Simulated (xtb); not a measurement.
# CH8AlGaSi (SMILES [SiH3][CH2][AlH][GaH2]) at GFN2-xTB

Wanted: a geometry optimisation of CH8AlGaSi. 

Program for the calculation: xtb 6.7.1.

6 further runs of the same task are left out: 6 set aside as unsound or not needed.

## (1) Starting point

CH8AlGaSi has 12 atoms, charge 0, and is taken as a singlet. As SMILES, `[SiH3][CH2][AlH][GaH2]`. Geometry: a GFN2-xTB relaxation, a rough one for these elements and not checked as a minimum. This is one conformer, not always the lowest. The run starts from this shape.

Bond lengths: Si1–C2 1.914 Å, C2–Al3 1.993 Å, Al3–Ga4 2.516 Å, Si1–H5 1.471 Å, Si1–H6 1.467 Å, Si1–H7 1.494 Å, C2–H8 1.098 Å, C2–H9 1.099 Å, Al3–H10 1.571 Å, Ga4–H11 1.643 Å, Ga4–H12 1.643 Å. Some angles: Si1–C2–Al3 108.0°, C2–Al3–Ga4 111.8°, Si1–C2–H8 109.4°, Si1–C2–H9 108.6°, Al3–C2–H8 113.3°, Al3–C2–H9 112.0°, C2–Si1–H5 109.4°, C2–Si1–H6 110.9°, C2–Si1–H7 108.9°, C2–Al3–H10 125.0°.

## (2) A geometry optimisation at GFN2-xTB

Contents of .CHRG:

```
0
```

Contents of .UHF:

```
0
```

Contents of struc.tmol:

```
$coord
     -2.704122495294      1.113804577854      0.448866646382  si
      0.015457959699      0.811448397914      2.814936035243  c
      3.041419711279     -0.449414666959      0.959168289076  al
      1.946833648112     -1.879275939157     -3.441966060655  ga
     -2.243520649678      3.291940703621     -1.215774199539  h
     -5.125182914381      1.426176306255      1.762037330385  h
     -2.810910918597     -1.225392905514     -1.126900379898  h
      0.327206078479      2.640495416678      3.744322240595  h
     -0.565651720884     -0.487983977162      4.328115332275  h
      5.797830928442     -0.536379863214      2.056286585250  h
      1.395071414244     -4.695213529245     -4.628884142271  h
      0.925550061319     -0.010185623812     -5.700207676844  h
$end
```

The run is started by

```
$ xtb struc.tmol --gfn 2 --opt vtight > struc.out 2> xtb.err
```

Log:

```text
* xtb version 6.7.1
[...]
          :  # basis functions                  42          :
[...]
          :  # electrons                        22          :
[...]
          :  Hamiltonian                  GFN2-xTB          :
[...]
          :  net charge                          0          :
          :  unpaired electrons                  0          :
[...]
   *** convergence criteria satisfied after 14 iterations ***
[...]
   *** GEOMETRY OPTIMIZATION CONVERGED AFTER 11 ITERATIONS ***
[...]
   *** convergence criteria satisfied after 3 iterations ***
[...]
         ::                     SUMMARY                     ::
         :::::::::::::::::::::::::::::::::::::::::::::::::::::
         :: total energy             -10.145871936320 Eh    ::
         :: gradient norm              0.000072059805 Eh/a0 ::
         :: HOMO-LUMO gap              3.040942607231 eV    ::
         ::.................................................::
         :: SCC energy               -10.235766930084 Eh    ::
         :: -> isotropic ES            0.049530327537 Eh    ::
         :: -> anisotropic ES          0.005505520841 Eh    ::
         :: -> anisotropic XC         -0.001672348062 Eh    ::
         :: -> dispersion             -0.008415530240 Eh    ::
         :: repulsion energy           0.089894993764 Eh    ::
         :: add. restraining           0.000000000000 Eh    ::
         :: total charge              -0.000000000000 e     ::
         :::::::::::::::::::::::::::::::::::::::::::::::::::::
[...]
        11        2.0000           -0.3606182              -9.8129 (HOMO)
        12                         -0.2488656              -6.7720 (LUMO)
[...]
     #   Z          covCN         q      C6AA      α(0)
     1  14 si       3.777     0.477    97.468    18.891
     2   6 c        3.555    -0.272    27.237     7.620
     3  13 al       2.780     0.335    94.227    19.790
     4  31 ga       2.649     0.111   215.928    32.953
     5   1 h        0.916    -0.081     4.940     3.476
     6   1 h        0.917    -0.081     4.931     3.473
     7   1 h        0.909    -0.097     5.462     3.656
     8   1 h        0.924     0.056     2.244     2.343
     9   1 h        0.923     0.052     2.298     2.370
    10   1 h        0.876    -0.174     9.068     4.715
    11   1 h        0.866    -0.158     8.163     4.475
    12   1 h        0.867    -0.168     8.751     4.633
[...]
     #   Z sym  total        # sym  WBO       # sym  WBO       # sym  WBO
 ---------------------------------------------------------------------------
     1  14 si   3.618 --     6 h    0.885     2 c    0.873     5 h    0.865
                             7 h    0.807     3 al   0.103
     2   6 c    3.909 --     3 al   1.019     8 h    0.908     9 h    0.906
                             1 si   0.873
     3  13 al   3.204 --     2 c    1.019    10 h    0.833     4 ga   0.751
                            12 h    0.148    11 h    0.140     1 si   0.103
     4  31 ga   2.575 --    11 h    0.765    12 h    0.759     3 al   0.751
     5   1 h    0.993 --     1 si   0.865
     6   1 h    0.992 --     1 si   0.885
     7   1 h    0.991 --     1 si   0.807
     8   1 h    0.996 --     2 c    0.908
     9   1 h    0.997 --     2 c    0.906
    10   1 h    0.969 --     3 al   0.833
[...]
molecular dipole:
                 x           y           z       tot (Debye)
 q only:       -0.579       0.651       1.221
   full:       -0.110       0.539       1.383       3.783
molecular quadrupole (traceless):
[...]
          | TOTAL ENERGY              -10.145871936320 Eh   |
          | GRADIENT NORM               0.000072059805 Eh/α |
          | HOMO-LUMO GAP               3.040942607231 eV   |
           -------------------------------------------------
[...]
```

Standard error:

```text
normal termination of xtb
```

It took 0.19 s on 1 thread of Intel Xeon at 2.70GHz, shared host.

The path in brief:

| step | energy from the first frame kept (eV) |
| --- | --- |
| 0 | 0.0000 |
| 1 | 0.0002 |
| 2 | -0.0001 |
| 3 | -0.0001 |
| 4 | -0.0001 |
| 5 | -0.0001 |
| 6 | -0.0002 |
| 7 | -0.0002 |
| 8 | -0.0002 |
| 9 | -0.0002 |
| 10 | -0.0002 |

After the run. Bond lengths: Si1–C2 1.915 Å, C2–Al3 1.993 Å, Al3–Ga4 2.516 Å, Si1–H5 1.472 Å, Si1–H6 1.467 Å, Si1–H7 1.493 Å, C2–H8 1.098 Å, C2–H9 1.100 Å, Al3–H10 1.571 Å, Ga4–H11 1.643 Å, Ga4–H12 1.642 Å. Some angles: Si1–C2–Al3 107.7°, C2–Al3–Ga4 111.7°, Si1–C2–H8 109.4°, Si1–C2–H9 108.7°, Al3–C2–H8 113.4°, Al3–C2–H9 112.1°, C2–Si1–H5 109.3°, C2–Si1–H6 110.9°, C2–Si1–H7 108.9°, C2–Al3–H10 125.2°.

## (3) Outcome

Level: GFN2-xTB.

| quantity | value |
| --- | --- |
| total energy at the end | -10.14587 Eh |
| dipole moment | 3.78 D |
| HOMO energy | -9.81 eV |
| LUMO energy | -6.77 eV |
| HOMO–LUMO gap | 3.04 eV |
| dispersion energy | -22.09 kJ/mol |
| mean polarisability (D4 model) | 108.4 bohr³ |

**Reading.** At the final geometry: Bond lengths: Si1–C2 1.915 Å, C2–Al3 1.993 Å, Al3–Ga4 2.516 Å, Si1–H5 1.472 Å, Si1–H6 1.467 Å, Si1–H7 1.493 Å, C2–H8 1.098 Å, C2–H9 1.100 Å, Al3–H10 1.571 Å, Ga4–H11 1.643 Å, Ga4–H12 1.642 Å. Some angles: Si1–C2–Al3 107.7°, C2–Al3–Ga4 111.7°, Si1–C2–H8 109.4°, Si1–C2–H9 108.7°, Al3–C2–H8 113.4°, Al3–C2–H9 112.1°, C2–Si1–H5 109.3°, C2–Si1–H6 110.9°, C2–Si1–H7 108.9°, C2–Al3–H10 125.2°. The optimisation took 11 steps and changed the energy by -0.000 eV. Mulliken charges run from -0.27 on C2 to +0.48 on Si1.
